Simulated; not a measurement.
# CHNS (isothiocyanic acid): wB97M-V/STO-3G

Aim: the electronic atomisation energy of CHNS (isothiocyanic acid) at wB97M-V/STO-3G, from 5 runs. 

The results are computed with an electronic-structure code.

62 further runs of the same task are left out: 2 that didn't finish, 60 set aside as unsound or not needed.

## 1. Starting point

CHNS: 4 atoms, total charge 0, spin state singlet. As SMILES, `N=C=S`. Geometry: relaxed at PBE0-D4/def2-TZVP.

Bond lengths: N1–C2 1.197 Å, C2–S3 1.563 Å, N1–H4 1.004 Å. Angles: N1–C2–S3 174.4°, C2–N1–H4 132.5°.

## 2. The energy at wB97M-V/STO-3G

Input file in.yaml:

```yaml
crystal:
  periodic: [false, false, false]
  atoms:
    - symbol: N
      position_ang: [-0.250070, 0.634650, -0.475270]
    - symbol: C
      position_ang: [0.306250, -0.206190, 0.170680]
    - symbol: S
      position_ang: [1.162880, -1.237190, 0.975330]
    - symbol: H
      position_ang: [-1.219070, 0.808720, -0.670740]
basis:
  gaussian: {orbitals: STO-3G}
accuracy: high
hamiltonian: {xc: {name: wB97M-V}}
```

Run with:

```console
$ dft run in.yaml --threads 1 --pin off --max-ram 3480MiB --events-out events.jsonl --progress --plain --runs-dir runs
```

Output:

```text
Warning: RAYON_NUM_THREADS=1 ignored (pool sized by the plan → 1); use --threads N
Functional definition: wB97M-V
  name "wB97M-V"
  parameter omega = 0.3/bohr
  parameter cx = 0.15
  parameter cx01 = 1.007
  parameter cx10 = 0.259
  parameter css00 = 0.443
  parameter css04 = -1.437
  parameter css10 = -4.535
  parameter css20 = -3.390
  parameter css43 = 4.278
  parameter cos00 = 1.000
  parameter cos10 = 1.358
  parameter cos20 = 2.924
  parameter cos21 = -8.812
  parameter cos60 = -1.390
  parameter cos61 = 9.142
  parameter b = 6.0
  parameter c = 0.01
  gx(w, u) = 1 - cx + cx01*u + cx10*w
  gss(w, u) = css00 + css04*u^4 + css10*w + css20*w^2 + css43*w^4*u^3
  gos(w, u) = cos00 + cos10*w + (cos20 + cos21*u)*w^2 + (cos60 + cos61*u)*w^6
  exchange = spin_sum(e_x_unif_sr(omega)*gx(b97_w, b97_u_x)) + cx*exact_x_sr(omega) + exact_x_lr(omega)
  correlation = spin_sum(e_c_pw_mod_same_spin*gss(b97_w, b97_u_same))
      + integral(e_c_pw_mod_opposite_spin*gos(b97_w_opposite, b97_u_opposite)) + vv10(b, c)
347 factors; integrals over basis functions are off by at most 2.3e-8 eV
131 factors; integrals over basis functions are off by at most 7.5e-10 eV
mean field evaluation 1: about -13223.3761 eV, gradient 2.7e1 eV
mean field evaluation 2: about -13223.4763 eV, gradient 2.8e1 eV
mean field evaluation 4: about -13225.4782 eV, gradient 8.1e-1 eV
mean field evaluation 8: about -13225.4312 eV, gradient 1.5e-2 eV
mean field evaluation 16: about -13225.4312 eV, gradient 1.2e-6 eV
mean field -13225.43122948 eV, -486.0256331641 hartree, gradient 4.6e-8 eV, S^2 0.000000; 0 other end points of the search recorded, 0 dependent functions left out
reference -13225.43123133 eV, -486.0256332320 hartree; 15, 15 occupied and 5, 5 virtual orbitals, 347 factors
Total energy: -13225.43123133 eV, -486.0256332320 hartree
```

Wall time 16 s (1 thread of Arm Neoverse V1, shared host); peak memory 0.24 GiB.

## 3. The C atom, same level

Input file run.yaml:

```yaml
crystal:
  periodic: [false, false, false]
  atoms:
    - {symbol: C, position_ang: [0.000000, 0.000000, 0.000000]}
basis:
  gaussian:
    orbitals: STO-3G
magnetization:
  spin_polarized: true
  initial_magnetization: 2
hamiltonian:
  xc: {name: wB97M-V}
accuracy: high
```

Run the same way, it converges to -37.34862 Eh (log not shown).

## 4. The H atom

Input file input.yaml:

```yaml
crystal:
  periodic: [false, false, false]
  atoms:
    - {symbol: H, position_ang: [0.000000, 0.000000, 0.000000]}
basis:
  gaussian: {orbitals: STO-3G}
magnetization: {spin_polarized: true, initial_magnetization: 1}
hamiltonian: {xc: {name: wB97M-V}}
accuracy: high
```

Run with:

```console
$ dft run input.yaml --threads 1 --pin off --max-ram 3480MiB --events-out events.jsonl --progress --plain --runs-dir runs
```

Output, cut to the lines that bear on the results:

```text
Warning: RAYON_NUM_THREADS=1 ignored (pool sized by the plan → 1); use --threads N
[... 2 set-up lines as earlier in the session ...]
[...]
  gx(w, u) = 1 - cx + cx01*u + cx10*w
  gss(w, u) = css00 + css04*u^4 + css10*w + css20*w^2 + css43*w^4*u^3
  gos(w, u) = cos00 + cos10*w + (cos20 + cos21*u)*w^2 + (cos60 + cos61*u)*w^6
[...]
      + integral(e_c_pw_mod_opposite_spin*gos(b97_w_opposite, b97_u_opposite)) + vv10(b, c)
1 factors; integrals over basis functions are off by at most 4.6e-10 eV
1 factors; integrals over basis functions are off by at most 2.9e-10 eV
[...]
mean field -12.42314868 eV, -0.4565422933 hartree, gradient 0.0e0 eV, S^2 0.750000; 0 other end points of the search recorded, 0 dependent functions left out
reference -12.42314998 eV, -0.4565423410 hartree; 1, 0 occupied and 0, 1 virtual orbitals, 1 factors
Total energy: -12.42314998 eV, -0.4565423410 hartree
```

It took 0.3 s on 1 thread of Arm Neoverse V1, shared host.

## 5. The N atom, same level

Input file input.yaml:

```yaml
crystal:
  periodic: [false, false, false]
  atoms:
    - {symbol: N, position_ang: [0.000000, 0.000000, 0.000000]}
basis:
  gaussian: {orbitals: STO-3G}
magnetization: {spin_polarized: true, initial_magnetization: 3}
hamiltonian: {xc: {name: wB97M-V}}
accuracy: high
```

Run the same way, it converges to -53.89131 Eh (log not shown).

## 6. The S atom at the same level

Input file molecule.yaml:

```yaml
crystal:
  periodic: [false, false, false]
  atoms:
    - {symbol: S, position_ang: [0.000000, 0.000000, 0.000000]}
basis:
  gaussian: {orbitals: STO-3G}
accuracy: high
magnetization: {spin_polarized: true, initial_magnetization: 2}
hamiltonian: {xc: {name: wB97M-V}}
```

Run the same way, it converges to -393.70975 Eh (log not shown).

## 7. Summary of results

At wB97M-V/STO-3G:

| quantity | value |
| --- | --- |
| molecule: total energy | -486.02563 Eh |
| C atom: total energy | -37.34862 Eh |
| C atom: ⟨S²⟩ | 2.000 |
| H atom: total energy | -0.45654 Eh |
| H atom: ⟨S²⟩ | 0.750 |
| N atom: total energy | -53.89131 Eh |
| N atom: ⟨S²⟩ | 3.750 |
| S atom: total energy | -393.70975 Eh |
| S atom: ⟨S²⟩ | 2.000 |
| electronic atomisation energy | 16.855 eV |

**Reading.** Taking the molecule apart into free atoms costs 16.86 eV (1626 kJ/mol), before zero-point energy and without spin-orbit coupling. In a minimal basis such a difference can be off by several eV, whatever the method.
